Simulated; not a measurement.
Debugging an atomisation energy of C2H6NO, SMILES CCN[O] (the Python package of the program (0.2.0)).

Notebook, run cell by cell (the value of a cell's last expression is shown):

In [1]:
```python
from collections import Counter

import dft
```

In [2]:
```python
def total_energy(molecule, charge=0, unpaired=0):
    calc = (
        molecule
        .basis(gaussian="pcseg-2")
        .functional("cam_b3lyp")
    )
    if charge:
        calc = calc.charge(charge)
    if unpaired:
        calc = calc.spin("collinear", total=unpaired)
    return calc.run(threads=1, pin="off").report["free_energy_ev"]
```

In [3]:
```python
c2h6no = (
    dft.Crystal.molecule()
    .atom("C", (-1.0386, -0.1395, 0.0725))
    .atom("C", (0.2771, 0.6415, 0.0285))
    .atom("N", (1.4429, -0.2448, 0.0011))
    .atom("O", (1.4495, -0.9083, -1.1812))
    .atom("H", (-1.073, -0.7874, 0.974))
    .atom("H", (-1.8902, 0.5717, 0.115))
    .atom("H", (-1.1491, -0.7682, -0.836))
    .atom("H", (0.2875, 1.3051, -0.8639))
    .atom("H", (0.3404, 1.2885, 0.9295))
    .atom("H", (1.3536, -0.9586, 0.7605))
)
```

In [4]:
```python
# Hund ground states
unpaired = {"C": 2, "N": 3, "O": 2, "H": 1}
counts = Counter(site.symbol for site in c2h6no.cartesian_sites)
atom_energy = {s: total_energy(dft.Crystal.molecule().atom(s, (0, 0, 0)), 0, unpaired[s]) for s in counts}
whole = total_energy(c2h6no, 0, 1)
for s, e in atom_energy.items():
    print(f"{s:2s} x{counts[s]}  {e:14.5f} eV")
print(f"C2H6NO: {whole:.5f} eV")
split = sum(counts[s] * e for s, e in atom_energy.items()) - whole
print(f"atomisation energy (no zero-point term): {split:.3f} eV, {split / sum(counts.values()):.3f} eV an atom")
```
```text
Traceback (most recent call last):
  File "<cell 4>", line 4, in <module>
    atom_energy = {s: total_energy(dft.Crystal.molecule().atom(s, (0, 0, 0)), 0, unpaired[s]) for s in counts}
                      ~~~~~~~~~~~~^^^^^^^^^^^^^^^^^^^^^^^^^^^^^^^^^^^^^^^^^^^^^^^^^^^^^^^^^^^^^^
  File "<cell 2>", line 4, in total_energy
    .basis(gaussian="pcseg-2")
     ^^^^^
AttributeError: 'Crystal' object has no attribute 'basis'
```

Find the fault and give the corrected session.

The fault: settings are called on the crystal, without .calculation(). The correction:

```diff
--- before
+++ after
@@
     calc = (
-        molecule
+        molecule.calculation()
         .basis(gaussian="pcseg-2")
```

Notebook, run cell by cell (the value of a cell's last expression is shown):

(earlier cells as before)

In [2]:
```python
def total_energy(molecule, charge=0, unpaired=0):
    calc = (
        molecule.calculation()
        .basis(gaussian="pcseg-2")
        .functional("cam_b3lyp")
    )
    if charge:
        calc = calc.charge(charge)
    if unpaired:
        calc = calc.spin("collinear", total=unpaired)
    return calc.run(threads=1, pin="off").report["free_energy_ev"]
```

In [3]:
```python
c2h6no = (
    dft.Crystal.molecule()
    .atom("C", (-1.0386, -0.1395, 0.0725))
    .atom("C", (0.2771, 0.6415, 0.0285))
    .atom("N", (1.4429, -0.2448, 0.0011))
    .atom("O", (1.4495, -0.9083, -1.1812))
    .atom("H", (-1.073, -0.7874, 0.974))
    .atom("H", (-1.8902, 0.5717, 0.115))
    .atom("H", (-1.1491, -0.7682, -0.836))
    .atom("H", (0.2875, 1.3051, -0.8639))
    .atom("H", (0.3404, 1.2885, 0.9295))
    .atom("H", (1.3536, -0.9586, 0.7605))
)
```

In [4]:
```python
# Hund ground states
unpaired = {"C": 2, "N": 3, "O": 2, "H": 1}
counts = Counter(site.symbol for site in c2h6no.cartesian_sites)
atom_energy = {s: total_energy(dft.Crystal.molecule().atom(s, (0, 0, 0)), 0, unpaired[s]) for s in counts}
whole = total_energy(c2h6no, 0, 1)
for s, e in atom_energy.items():
    print(f"{s:2s} x{counts[s]}  {e:14.5f} eV")
print(f"C2H6NO: {whole:.5f} eV")
split = sum(counts[s] * e for s, e in atom_energy.items()) - whole
print(f"atomisation energy (no zero-point term): {split:.3f} eV, {split / sum(counts.values()):.3f} eV an atom")
```
```text
C  x2     -1029.59018 eV
N  x1     -1485.25475 eV
O  x1     -2042.82636 eV
H  x6       -13.57911 eV
C2H6NO: -5706.15953 eV
atomisation energy (no zero-point term): 37.423 eV, 3.742 eV an atom
```

Notes:
- Total energies depend on the basis set; only differences at equal settings carry meaning.
- The geometry is a force-field or estimated start, not a minimum of this method, and the basis set is short of its limit. All parts are taken at fixed geometry, without zero-point energy.
- The species is open-shell (spin multiplicity 2).
- Finished in 19 s on 1 thread of Intel(R) Xeon(R) Platinum 8488C (Sapphire Rapids) (shared host), peak memory 0.58 GiB.

(Lines on the test bed's own set-up are left out of the output.)
